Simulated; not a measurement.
# SnC5: what a guessed cell relaxes into, part 2 of 3

Aim: relax a trial structure of SnC5 and see where it ends.

DFT PBE, scalar-relativistic, plane waves, PAW.

## (3) A loose first relaxation

The input, input.yaml:

```yaml
crystal:
  lattice:
    - [-3.04804498, 3.04804498, 2.72221442]
    - [3.04804498, -3.04804498, 2.72221442]
    - [3.04804498, 3.04804498, -2.72221442]
  atoms:
    - { symbol: Sn, position: [0.5, 0.5, 0.0] }
    - { symbol: C, position: [0.5, 0.5, 0.5] }
    - { symbol: C, position: [0.0, 0.0, 0.5] }
    - { symbol: C, position: [0.5, 0.0, 0.0] }
    - { symbol: C, position: [0.0, 0.5, 0.0] }
    - { symbol: C, position: [0.0, 0.0, 0.0] }
basis:
  ecutwfc: 420
kpoints:
  mp_grid: { grid: [4, 4, 4] }
hamiltonian:
  xc: pbe
scf:
  occupations: { method: gaussian, width: 0.1 }
  lower_state_search: "off"
output:
  forces: true
  stress: true
  eigenvalues: true
relax:
  adjacent_minimum: "off"
  f_tol: 0.04
  max_steps: 70
  cell: { stress_tol: 0.4 }
```

On the command line:

```bash
$ dft run input.yaml --threads 1 --pin off --max-ram 2560MiB --backend cpu --events-out ev --progress --plain --runs-dir out
```

Output:

```text
Warning: RAYON_NUM_THREADS=1 ignored (pool sized by the plan → 1); use --threads N
Engine: dft, aarch64-unknown-linux-gnu
Pseudopotentials: kind: paw
Pseudopotential: Sn, paw, valence charge 14, recommended cutoff 420 eV (normal), Sn.paw
Pseudopotential: C, paw, valence charge 4, recommended cutoff 420 eV (normal), C.paw
Functional definition: PBE
  parameter kappa = 0.804
  parameter beta = 0.06672455060314922
  exchange = pbe_x(kappa = kappa, mu = beta*pi^2/3)
  correlation = pbe_c(beta = beta)
Crystal: 6 atoms, lattice volume = 101.164 Å³
Basis set: ecut = 420 eV, 1993 PW (Γ), exchange–correlation on 72×72×72 points (8 copies of the dense FFT grid, shifted against one another)
Bands: 23, of which v1, the nominal top of the filled ones, is band 17 counted from 1 (16 counted from 0)
Symmetry: 16 space group operations
Space group: I4/mmm (ITA 139), of the structure as read, at distance tolerance 4.7e-5 Å
k-points: 13 of 64
Non-local potential: Sn, projectors of the file, l = 0: 2, l = 1: 2, l = 2: 2, l = 3: 2
Non-local potential: C, projectors of the file, l = 0: 2, l = 1: 2, l = 2: 1
PAW form: soft (Blöchl's): semilocal exchange-correlation on the pseudo side does not see the compensation charge
PAW one-centre angular grid: Sn, 590 points (default); XC on 64 Gauss nodes
PAW one-centre angular grid: C, 110 points (default); XC on 64 Gauss nodes
Initial density: superposition of atomic densities (neutral atoms: chi_scale 0, normalization atom), corrected by the library's trained network
Initial wavefunctions: pseudopotential atomic-orbital guess
Functional: x = pbe(κ = 0.804, μ = 0.2195149727645171), c = pbe(β = 0.06672455060314922)
SCF iter   1: F=—  HF=-7252.870094 eV  |F-HF|=—  |Δ(HF+E_count)|=         —  Δρ=7.66e-3  dr2=3.50e-2  ethr=1.77e-3  ⟨swp⟩=5.2  Hψ=1321  notcnv=0
preconditioner: auto → LDOS  [insulator: Δε(μ)=0.130 eV  Ē_g=11.003 eV  σ=0.100 eV  W_gap=0.64  n_scr=16 (ndim 8)  ℏωp=21.5 eV  f_vac=0.032  D(μ)=4.29/eV (n_scr^D=42)  ε∞_Penn≈4.8  β→1.0]
SCF iter   2: F=—  HF=-7252.867140 eV  |F-HF|=—  |Δ(HF+E_count)|=   2.95e-3  Δρ=2.72e-3  dr2=8.39e-3  ethr=1.03e-4  ⟨swp⟩=2.5  Hψ=552  notcnv=0  defer=1
SCF iter   3: F=—  HF=-7252.866290 eV  |F-HF|=—  |Δ(HF+E_count)|=   8.49e-4  Δρ=4.42e-4  dr2=3.05e-4  ethr=2.47e-5  ⟨swp⟩=2.0  Hψ=361  notcnv=0  defer=1
SCF iter   4: F=—  HF=-7252.866327 eV  |F-HF|=—  |Δ(HF+E_count)|=   3.70e-5  Δρ=9.74e-5  dr2=1.20e-5  ethr=8.97e-7  ⟨swp⟩=2.0  Hψ=357  notcnv=0  defer=1
SCF iter   5: F=—  HF=-7252.866349 eV  |F-HF|=—  |Δ(HF+E_count)|=   2.16e-5  Δρ=3.71e-5  dr2=1.36e-6  ethr=3.53e-8  ⟨swp⟩=2.0  Hψ=509  notcnv=0  defer=1
SCF iter   6: F=-7252.866349 eV  HF=-7252.866349 eV  |F-HF|=4.05e-8  |Δ(HF+E_count)|=   2.83e-7  Δρ=9.68e-6  dr2=9.36e-8  ethr=2.94e-10  ⟨swp⟩=6.0  Hψ=1419  notcnv=0
SCF 1 converged in 6 iterations: F = -7252.866349 eV  dr2 = 9.36e-8
relax step   1: F+E_penalty+E_count = -7252.86634871 eV  Δ(F+E_penalty+E_count) = +0.000e0 eV  max|allowed force component| = 4.754e-28 eV/Å  Δτ_max = 0.0000 Å  P = -17.339 GPa  Ω = 101.164 Å³  (6 SCF iters, dr2 threshold 1.00e-7 eV, accepted)
[... from here on, the SCF cycles and remarks between the steps are left out ...]
relax step   2: F+E_penalty+E_count = -7254.24249301 eV  Δ(F+E_penalty+E_count) = -1.376e0 eV  max|allowed force component| = 4.197e-29 eV/Å  Δτ_max = 0.0000 Å  P = -13.743 GPa  Ω = 87.537 Å³  energy of the carried Pulay correction = +1.819e-2 eV  (6 SCF iters, dr2 threshold 6.00e-7 eV, accepted)
relax step   3: F+E_penalty+E_count = -7255.07517921 eV  Δ(F+E_penalty+E_count) = -8.327e-1 eV  max|allowed force component| = 1.058e-29 eV/Å  Δτ_max = 0.0000 Å  P = -7.144 GPa  Ω = 77.247 Å³  energy of the carried Pulay correction = +3.364e-2 eV  (6 SCF iters, dr2 threshold 6.00e-7 eV, accepted)
relax step   4: F+E_penalty+E_count = -7255.82128138 eV  Δ(F+E_penalty+E_count) = -7.461e-1 eV  max|allowed force component| = 2.662e-30 eV/Å  Δτ_max = 0.0000 Å  P = -1.303 GPa  Ω = 70.629 Å³  energy of the carried Pulay correction = +4.431e-2 eV  (6 SCF iters, dr2 threshold 6.00e-7 eV, accepted)
relax step   5: F+E_penalty+E_count = -7256.68124746 eV  Δ(F+E_penalty+E_count) = -8.600e-1 eV  max|allowed force component| = 1.052e-29 eV/Å  Δτ_max = 0.0000 Å  P = +3.447 GPa  Ω = 65.739 Å³  energy of the carried Pulay correction = +5.254e-2 eV  (6 SCF iters, dr2 threshold 6.00e-7 eV, accepted)
relax step   6: F+E_penalty+E_count = -7257.21830745 eV  Δ(F+E_penalty+E_count) = -5.371e-1 eV  max|allowed force component| = 4.984e-28 eV/Å  Δτ_max = 0.0000 Å  P = +1.140 GPa  Ω = 64.981 Å³  energy of the carried Pulay correction = +5.354e-2 eV  (6 SCF iters, dr2 threshold 6.00e-7 eV, accepted)
relax step   7: F+E_penalty+E_count = -7257.69304758 eV  Δ(F+E_penalty+E_count) = -4.747e-1 eV  max|allowed force component| = 4.194e-29 eV/Å  Δτ_max = 0.0000 Å  P = +2.901 GPa  Ω = 62.603 Å³  energy of the carried Pulay correction = +5.756e-2 eV  (6 SCF iters, dr2 threshold 6.00e-7 eV, accepted)
relax step   8: F+E_penalty+E_count = -7257.86497896 eV  Δ(F+E_penalty+E_count) = -1.719e-1 eV  max|allowed force component| = 1.042e-29 eV/Å  Δτ_max = 0.0000 Å  P = +1.370 GPa  Ω = 62.040 Å³  energy of the carried Pulay correction = +5.824e-2 eV  (6 SCF iters, dr2 threshold 6.00e-7 eV, accepted)
relax step   9: F+E_penalty+E_count = -7257.87418303 eV  Δ(F+E_penalty+E_count) = -9.204e-3 eV  max|allowed force component| = 2.798e-30 eV/Å  Δτ_max = 0.0000 Å  P = +0.298 GPa  Ω = 62.216 Å³  energy of the carried Pulay correction = +5.780e-2 eV  (6 SCF iters, dr2 threshold 6.00e-7 eV, accepted)
relax step  10: F+E_penalty+E_count = -7257.87425140 eV  Δ(F+E_penalty+E_count) = -6.837e-5 eV  max|allowed force component| = 1.609e-30 eV/Å  Δτ_max = 0.0000 Å  P = +0.000 GPa  Ω = 62.304 Å³  energy of the carried Pulay correction = +5.761e-2 eV  (6 SCF iters, dr2 threshold 6.00e-7 eV, accepted)
relax step  11: F+E_penalty+E_count = -7257.89677843 eV  Δ(F+E_penalty+E_count) = -2.253e-2 eV  max|allowed force component| = 1.405e-30 eV/Å  Δτ_max = 0.0000 Å  P = +0.376 GPa  Ω = 62.304 Å³  stress off target by 1.62e0 GPa  SCF on the basis re-selected at this cell (its energy is not comparable with the rows above)  (6 SCF iters)
relax step  12: F+E_penalty+E_count = -7257.89276162 eV  Δ(F+E_penalty+E_count) = +4.017e-3 eV  max|allowed force component| = 5.297e-28 eV/Å  Δτ_max = 0.0000 Å  P = -2.641 GPa  Ω = 63.442 Å³  energy of the carried Pulay correction = -3.765e-3 eV  (6 SCF iters, dr2 threshold 6.00e-7 eV, rejected (line search))
relax step  13: F+E_penalty+E_count = -7257.90279120 eV  Δ(F+E_penalty+E_count) = -6.013e-3 eV  max|allowed force component| = 1.746e-30 eV/Å  Δτ_max = 0.0000 Å  P = +0.025 GPa  Ω = 62.321 Å³  energy of the carried Pulay correction = -2.694e-4 eV  (7 SCF iters, accepted)
relax step  14: F+E_penalty+E_count = -7257.92814010 eV  Δ(F+E_penalty+E_count) = -2.535e-2 eV  max|allowed force component| = 1.058e-29 eV/Å  Δτ_max = 0.0000 Å  P = -0.436 GPa  Ω = 62.020 Å³  energy of the carried Pulay correction = +1.572e-4 eV  (6 SCF iters, dr2 threshold 6.00e-7 eV, accepted)
relax step  15: F+E_penalty+E_count = -7258.01803652 eV  Δ(F+E_penalty+E_count) = -8.990e-2 eV  max|allowed force component| = 9.716e-29 eV/Å  Δτ_max = 0.0000 Å  P = +0.111 GPa  Ω = 61.170 Å³  energy of the carried Pulay correction = +1.996e-3 eV  (6 SCF iters, dr2 threshold 6.00e-7 eV, accepted)
relax step  16: F+E_penalty+E_count = -7258.27237043 eV  Δ(F+E_penalty+E_count) = -2.543e-1 eV  max|allowed force component| = 1.009e-28 eV/Å  Δτ_max = 0.0000 Å  P = +0.872 GPa  Ω = 59.984 Å³  energy of the carried Pulay correction = +4.665e-3 eV  (6 SCF iters, dr2 threshold 6.00e-7 eV, accepted)
relax step  17: F+E_penalty+E_count = -7258.92498944 eV  Δ(F+E_penalty+E_count) = -6.526e-1 eV  max|allowed force component| = 1.033e-28 eV/Å  Δτ_max = 0.0000 Å  P = -4.846 GPa  Ω = 57.822 Å³  energy of the carried Pulay correction = +1.050e-2 eV  (7 SCF iters, dr2 threshold 6.00e-7 eV, accepted)
relax step  18: F+E_penalty+E_count = -7260.27432205 eV  Δ(F+E_penalty+E_count) = -1.349e0 eV  max|allowed force component| = 8.374e-29 eV/Å  Δτ_max = 0.0000 Å  P = +2.969 GPa  Ω = 52.954 Å³  energy of the carried Pulay correction = +2.576e-2 eV  (6 SCF iters, dr2 threshold 6.00e-7 eV, accepted)
relax step  19: F+E_penalty+E_count = -7261.33017426 eV  Δ(F+E_penalty+E_count) = -1.056e0 eV  max|allowed force component| = 4.049e-29 eV/Å  Δτ_max = 0.0000 Å  P = +12.436 GPa  Ω = 49.325 Å³  energy of the carried Pulay correction = +3.787e-2 eV  (6 SCF iters, dr2 threshold 6.00e-7 eV, accepted)
relax step  20: F+E_penalty+E_count = -7262.06897548 eV  Δ(F+E_penalty+E_count) = -7.388e-1 eV  max|allowed force component| = 4.174e-29 eV/Å  Δτ_max = 0.0000 Å  P = +23.106 GPa  Ω = 47.580 Å³  energy of the carried Pulay correction = +4.354e-2 eV  (6 SCF iters, dr2 threshold 6.00e-7 eV, accepted)
relax step  21: F+E_penalty+E_count = -7262.59895363 eV  Δ(F+E_penalty+E_count) = -5.300e-1 eV  max|allowed force component| = 1.072e-29 eV/Å  Δτ_max = 0.0000 Å  P = +14.031 GPa  Ω = 49.000 Å³  energy of the carried Pulay correction = +3.721e-2 eV  (6 SCF iters, dr2 threshold 6.00e-7 eV, accepted)
relax step  22: F+E_penalty+E_count = -7262.95759969 eV  Δ(F+E_penalty+E_count) = -3.586e-1 eV  max|allowed force component| = 1.019e-30 eV/Å  Δτ_max = 0.0000 Å  P = +8.000 GPa  Ω = 49.955 Å³  energy of the carried Pulay correction = +3.268e-2 eV  (6 SCF iters, dr2 threshold 6.00e-7 eV, accepted)
relax step  23: F+E_penalty+E_count = -7263.15346330 eV  Δ(F+E_penalty+E_count) = -1.959e-1 eV  max|allowed force component| = 1.261e-28 eV/Å  Δτ_max = 0.0000 Å  P = +2.331 GPa  Ω = 50.999 Å³  energy of the carried Pulay correction = +2.787e-2 eV  (6 SCF iters, dr2 threshold 6.00e-7 eV, accepted)
relax step  24: F+E_penalty+E_count = -7263.20777037 eV  Δ(F+E_penalty+E_count) = -5.431e-2 eV  max|allowed force component| = 1.383e-28 eV/Å  Δτ_max = 0.0000 Å  P = +2.461 GPa  Ω = 51.139 Å³  energy of the carried Pulay correction = +2.640e-2 eV  (6 SCF iters, dr2 threshold 6.00e-7 eV, accepted)
relax step  25: F+E_penalty+E_count = -7263.21095809 eV  Δ(F+E_penalty+E_count) = -3.188e-3 eV  max|allowed force component| = 3.149e-29 eV/Å  Δτ_max = 0.0000 Å  P = -0.081 GPa  Ω = 51.580 Å³  energy of the carried Pulay correction = +2.485e-2 eV  (6 SCF iters, dr2 threshold 6.00e-7 eV, accepted)
relax step  26: F+E_penalty+E_count = -7264.03174883 eV  Δ(F+E_penalty+E_count) = -8.208e-1 eV  max|allowed force component| = 1.052e-29 eV/Å  Δτ_max = 0.0000 Å  P = +9.876 GPa  Ω = 51.580 Å³  stress off target by 2.91e1 GPa  SCF on the basis re-selected at this cell (its energy is not comparable with the rows above)  (7 SCF iters)
relax step  27: F+E_penalty+E_count = -7264.25932343 eV  Δ(F+E_penalty+E_count) = -2.276e-1 eV  max|allowed force component| = 3.259e-29 eV/Å  Δτ_max = 0.0000 Å  P = +8.560 GPa  Ω = 52.571 Å³  energy of the carried Pulay correction = -2.274e-3 eV  (6 SCF iters, dr2 threshold 6.00e-7 eV, accepted)
relax step  28: F+E_penalty+E_count = -7264.39741084 eV  Δ(F+E_penalty+E_count) = -1.381e-1 eV  max|allowed force component| = 8.251e-28 eV/Å  Δτ_max = 0.0000 Å  P = +4.676 GPa  Ω = 54.151 Å³  energy of the carried Pulay correction = -6.636e-3 eV  (6 SCF iters, dr2 threshold 6.00e-7 eV, accepted)
relax step  29: F+E_penalty+E_count = -7264.45764588 eV  Δ(F+E_penalty+E_count) = -6.024e-2 eV  max|allowed force component| = 5.719e-30 eV/Å  Δτ_max = 0.0000 Å  P = +1.338 GPa  Ω = 55.805 Å³  energy of the carried Pulay correction = -1.111e-2 eV  (6 SCF iters, dr2 threshold 6.00e-7 eV, accepted)
relax step  30: F+E_penalty+E_count = -7264.46781258 eV  Δ(F+E_penalty+E_count) = -1.017e-2 eV  max|allowed force component| = 1.504e-28 eV/Å  Δτ_max = 0.0000 Å  P = +0.055 GPa  Ω = 56.818 Å³  energy of the carried Pulay correction = -1.365e-2 eV  (6 SCF iters, dr2 threshold 6.00e-7 eV, accepted)
relax step  31: F+E_penalty+E_count = -7264.46779698 eV  Δ(F+E_penalty+E_count) = +1.561e-5 eV  max|allowed force component| = 1.535e-28 eV/Å  Δτ_max = 0.0000 Å  P = +0.002 GPa  Ω = 56.944 Å³  energy of the carried Pulay correction = -1.393e-2 eV  (6 SCF iters, dr2 threshold 5.28e-7 eV, accepted)
relax step  32: F+E_penalty+E_count = -7264.50589317 eV  Δ(F+E_penalty+E_count) = -3.810e-2 eV  max|allowed force component| = 1.547e-28 eV/Å  Δτ_max = 0.0000 Å  P = +0.763 GPa  Ω = 56.944 Å³  stress off target by 1.73e0 GPa  SCF on the basis re-selected at this cell (its energy is not comparable with the rows above)  (6 SCF iters)
relax step  33: F+E_penalty+E_count = -7264.50799751 eV  Δ(F+E_penalty+E_count) = -2.104e-3 eV  max|allowed force component| = 1.564e-28 eV/Å  Δτ_max = 0.0000 Å  P = +0.119 GPa  Ω = 57.630 Å³  energy of the carried Pulay correction = -2.214e-3 eV  (6 SCF iters, dr2 threshold 6.00e-7 eV, accepted)
relax step  34: F+E_penalty+E_count = -7264.51034288 eV  Δ(F+E_penalty+E_count) = -2.345e-3 eV  max|allowed force component| = 1.575e-28 eV/Å  Δτ_max = 0.0000 Å  P = +0.129 GPa  Ω = 57.630 Å³  stress off target by 4.15e-1 GPa  SCF on the basis re-selected at this cell (its energy is not comparable with the rows above)  (6 SCF iters)
relax step  35: F+E_penalty+E_count = -7264.50985046 eV  Δ(F+E_penalty+E_count) = +4.924e-4 eV  max|allowed force component| = 2.334e-30 eV/Å  Δτ_max = 0.0000 Å  P = -0.017 GPa  Ω = 57.864 Å³  energy of the carried Pulay correction = -7.551e-4 eV  (6 SCF iters, dr2 threshold 4.30e-7 eV, accepted)
relax step  36: F+E_penalty+E_count = -7264.51075487 eV  Δ(F+E_penalty+E_count) = -9.044e-4 eV  max|allowed force component| = 8.385e-29 eV/Å  Δτ_max = 0.0000 Å  P = -0.017 GPa  Ω = 57.864 Å³  stress off target by 5.84e-2 GPa  SCF on the basis re-selected at this cell (its energy is not comparable with the rows above)  (6 SCF iters)
basis re-selected at this cell: Δ(F+E_penalty+E_count) = -9.044e-4 eV, ΔP = +0.001 GPa vs the last step (what re-selecting the basis moved, of the pressure what is left beyond the Pulay correction that the steps carried, after the strain that the cell walked since its last selection, with what the two solves' SCF thresholds leave and, on support functions, any second-order correction that the steps lacked; it is no measure of the basis error at this ecutwfc). This SCF's stress stands 5.84e-2 GPa from its target on what of the cell is left free (relax.cell.stress_tol is 4.00e-1 GPa) and its largest allowed force component is 8.38e-29 eV/Å (relax.f_tol is 4.00e-2 eV/Å): within both
SCF converged after 6 iterations
Free energy (F): -7264.510755 eV
Harris-Foulkes:  -7264.510755 eV  (|F-HF|=1.82e-12)
Internal energy: -7264.500439 eV  (E = F + TS)
E sigma→0 (E₀):  -7264.505597 eV
Entropy (-TS):   -0.010316 eV (-1.719 meV/atom)
Fermi energy:    10.991104 eV
--- Per-component energies (eV) ---
  E_band       = 2.973103
  E_kinetic    = 610.810270
  E_local      = -1070.555956  (includes V_loc(G=0)·N_el)
  E_nonlocal   = 105.361264
  E_hartree    = 565.124112
  E_xc         = -618.233432
  E_vxc        = -388.058630  (∫ρ·V_xc dr)
  E_paw        = -4629.204148  (= ΣΔE_a)
  E_vpaw       = -384.832079  (= ΣTr[D̂ρ^β])
  E_aug_tail   = 0.000022  (compensation charges beyond the density's cutoff)
  E_ewald      = -2227.802571
  E_smearing   = -0.010316  (= −TS)
  E_closure    = -0.000000  (closes the sum)
  Σ components = -7264.510755   (vs F -7264.510755, Δ=0.00e0)
--- Forces (eV/Å), atoms counted from 1 ---
  atom   1  Sn     0.00000000     0.00000000    -0.00000000
  atom   2  C      0.00000000     0.00000000    -0.00000000
  atom   3  C      0.00000000     0.00000000    -0.00000000
  atom   4  C      0.00000000    -0.00000000    -0.00000000
  atom   5  C      0.00000000    -0.00000000     0.00000000
  atom   6  C     -0.00000000     0.00000000     0.00000000
  max |Σ_I F_I| component: 1.03e-28 eV/Å
--- Stress (GPa, compression-positive) ---
        0.004106       0.000000       0.000000
        0.000000       0.004106       0.000000
        0.000000      -0.000000      -0.058389
  P = ⅓ Tr σ = -0.0167 GPa (-0.167 kbar)
--- Band table (eV; the first three rows and the last of 13) ---
  k-point 0: bands = ["-10.3653", "-10.2446", "-10.1780", "-10.1780", "-10.0840", "-7.2943", "-1.0314", "1.7635", "1.9353", "2.8921", "4.4314", "4.4314", "8.6623", "8.6623", "8.7898", "8.7898", "9.8765", "11.6129", "12.9991", "12.9991", "17.1549", "17.5545", "17.6893"]
  k-point 1: bands = ["-10.2880", "-10.2055", "-10.2036", "-10.1872", "-10.1272", "-5.9807", "-0.8894", "-0.7627", "0.2570", "3.8859", "4.4347", "5.3971", "6.8436", "9.2639", "9.2896", "10.1523", "11.4450", "11.8709", "11.9163", "13.7850", "15.4424", "16.5808", "17.1729"]
  k-point 2: bands = ["-10.3120", "-10.2297", "-10.2256", "-10.2206", "-9.9987", "-2.1671", "-2.1321", "-2.0666", "-1.9912", "2.3862", "5.4162", "6.1475", "6.3029", "8.2037", "9.5807", "10.9474", "11.6691", "11.9764", "14.5087", "14.5181", "14.5454", "14.5456", "17.5040"]
  k-point 12: bands = ["-10.3506", "-10.2449", "-10.1774", "-10.1774", "-10.0840", "-7.2066", "-1.9787", "1.7958", "1.9354", "4.3044", "4.3044", "5.3949", "8.6764", "8.6764", "8.7031", "9.4352", "9.4352", "10.8630", "12.2616", "12.2616", "15.0538", "17.1536", "18.6019"]
--- Relaxed structure (31 steps of the walk, 30 accepted, 5 SCFs on fresh bases) ---
  F+E_penalty+E_count = -7264.51075487 eV   max|allowed force component| = 8.385e-29 eV/Å   (the final SCF, on the basis selected at the relaxed cell)
  cell:  # Å, volume = 57.8637 Å³
    - [-1.6749278206039677, 1.6749278206039677, 5.156486390221865]
    - [1.6749278206039677, -1.6749278206039677, 5.156486390221865]
    - [1.6749278206039677, 1.6749278206039677, -5.156486390221865]
  atoms:
    - { symbol: Sn, position: [0.49999999999999994, 0.49999999999999994, -3.886518117918898e-34] }
    - { symbol: C, position: [0.5, 0.5, 0.5] }
    - { symbol: C, position: [2.7755575615628914e-17, 2.7755575615628914e-17, 0.5] }
    - { symbol: C, position: [0.5, -2.7755575615628914e-17, 0.0] }
    - { symbol: C, position: [-2.7755575615628914e-17, 0.5, 0.0] }
    - { symbol: C, position: [9.544828654742612e-35, 1.2091163340904925e-33, 1.2585201350502694e-33] }
```

It took 1.9 min on 1 thread of Arm Neoverse N1, shared host; peak memory 0.36 GiB.

Relaxation path:

| step | E - E(step 1) (eV/cell) | largest force component (eV/Å) | pressure (GPa) | volume (Å³) |
| --- | --- | --- | --- | --- |
| 1 | 0.0000 | 0.0000 | -17.34 | 101.16 |
| 2 | -1.3761 | 0.0000 | -13.74 | 87.54 |
| 3 | -2.2088 | 0.0000 | -7.14 | 77.25 |
| 4 | -2.9549 | 0.0000 | -1.30 | 70.63 |
| 5 | -3.8149 | 0.0000 | 3.45 | 65.74 |
| 6 | -4.3520 | 0.0000 | 1.14 | 64.98 |
| 7 | -4.8267 | 0.0000 | 2.90 | 62.60 |
| 8 | -4.9986 | 0.0000 | 1.37 | 62.04 |
| 9 | -5.0078 | 0.0000 | 0.30 | 62.22 |
| 10 | -5.0079 | 0.0000 | 0.00 | 62.30 |
| 11 | -5.0304 | 0.0000 | 0.38 | 62.30 |
| 12 | -5.0264 | 0.0000 | -2.64 | 63.44 |
| 13 | -5.0364 | 0.0000 | 0.03 | 62.32 |
| 14 | -5.0618 | 0.0000 | -0.44 | 62.02 |
| 15 | -5.1517 | 0.0000 | 0.11 | 61.17 |
| 16 | -5.4060 | 0.0000 | 0.87 | 59.98 |
| 17 | -6.0586 | 0.0000 | -4.85 | 57.82 |
| 18 | -7.4080 | 0.0000 | 2.97 | 52.95 |
| 19 | -8.4638 | 0.0000 | 12.44 | 49.33 |
| 20 | -9.2026 | 0.0000 | 23.11 | 47.58 |
| 21 | -9.7326 | 0.0000 | 14.03 | 49.00 |
| 22 | -10.0913 | 0.0000 | 8.00 | 49.96 |
| 23 | -10.2871 | 0.0000 | 2.33 | 51.00 |
| 24 | -10.3414 | 0.0000 | 2.46 | 51.14 |
| 25 | -10.3446 | 0.0000 | -0.08 | 51.58 |
| 26 | -11.1654 | 0.0000 | 9.88 | 51.58 |
| 27 | -11.3930 | 0.0000 | 8.56 | 52.57 |
| 28 | -11.5311 | 0.0000 | 4.68 | 54.15 |
| 29 | -11.5913 | 0.0000 | 1.34 | 55.81 |
| 30 | -11.6015 | 0.0000 | 0.06 | 56.82 |
| 31 | -11.6014 | 0.0000 | 0.00 | 56.94 |
| 32 | -11.6395 | 0.0000 | 0.76 | 56.94 |
| 33 | -11.6416 | 0.0000 | 0.12 | 57.63 |
| 34 | -11.6440 | 0.0000 | 0.13 | 57.63 |
| 35 | -11.6435 | 0.0000 | -0.02 | 57.86 |
| 36 | -11.6444 | 0.0000 | -0.02 | 57.86 |

Step 1 is the start. Steps 11, 26, 32, 34, 36 each repeat the geometry before them on a plane-wave basis chosen anew, so the energy can jump there without any move. Step 12 was tried and not accepted.

Lengths and angles in the start's conventional setting:

|  | before | after | change |
| --- | --- | --- | --- |
| a (Å) | 6.096 | 3.350 | -45.0 % |
| b (Å) | 6.096 | 3.350 | -45.0 % |
| c (Å) | 5.444 | 10.313 | +89.4 % |
| volume (Å³/atom) | 16.86 | 9.64 | -42.8 % |
| shortest distance (Å) | 2.549 | 1.675 | -34.3 % |
| space group (0.01 Å) | I4/mmm | I4/mmm | same |

Forces and stress were held to the start's 16 operations: a distortion of lower symmetry was not tested.

## (4) Coarse relaxation, continued

The end of the coarse run is made exact in the group found at a tolerance of 0.06 Å and reduced to its primitive cell.

Edit input.yaml of step 3 so:

```diff
@@ -2,5 +2,5 @@
   lattice:
-    - [-3.04804498, 3.04804498, 2.72221442]
-    - [3.04804498, -3.04804498, 2.72221442]
-    - [3.04804498, 3.04804498, -2.72221442]
+    - [-1.6749278206, 1.6749278206, 5.1564863902]
+    - [1.6749278206, -1.6749278206, 5.1564863902]
+    - [1.6749278206, 1.6749278206, -5.1564863902]
   atoms:
@@ -15,3 +15,3 @@
 kpoints:
-  mp_grid: { grid: [4, 4, 4] }
+  mp_grid: { grid: [8, 8, 8] }
 hamiltonian:
```

On the command line:

```bash
$ dft run input.yaml --threads 1 --pin off --max-ram 2560MiB --backend cpu --events-out ev --progress --plain --runs-dir out
```

Output (excerpt; [...] marks lines left out):

```text
[...]
relax step  17: F+E_penalty+E_count = -7265.06265813 eV  Δ(F+E_penalty+E_count) = -9.153e-3 eV  max|allowed force component| = 3.852e-29 eV/Å  Δτ_max = 0.0000 Å  P = +0.021 GPa  Ω = 79.776 Å³  stress off target by 1.83e-1 GPa  SCF on the basis re-selected at this cell (its energy is not [...]
SCF converged after 4 iterations
Free energy (F): -7265.062658 eV
[...]
E sigma→0 (E₀):  -7265.057589 eV
[...]
    - [1.6126119377182777, 1.6126119377182777, -7.669226907236939]
  atoms:
    - { symbol: Sn, position: [0.5, 0.5, 1.1572871303915138e-33] }
    - { symbol: C, position: [0.5, 0.5, 0.5000000000000001] }
    - { symbol: C, position: [5.551115123125783e-17, 5.551115123125783e-17, 0.5000000000000001] }
    - { symbol: C, position: [0.5, -5.551115123125783e-17, 0.0] }
    - { symbol: C, position: [-5.551115123125783e-17, 0.5, 0.0] }
    - { symbol: C, position: [5.283820638963248e-34, -1.7678807569860116e-33, -1.3361063162245702e-33] }
```

It took 2.9 min on 1 thread of Arm Neoverse N1, shared host; peak memory 0.39 GiB.

(Continued in part 3 of 3.)
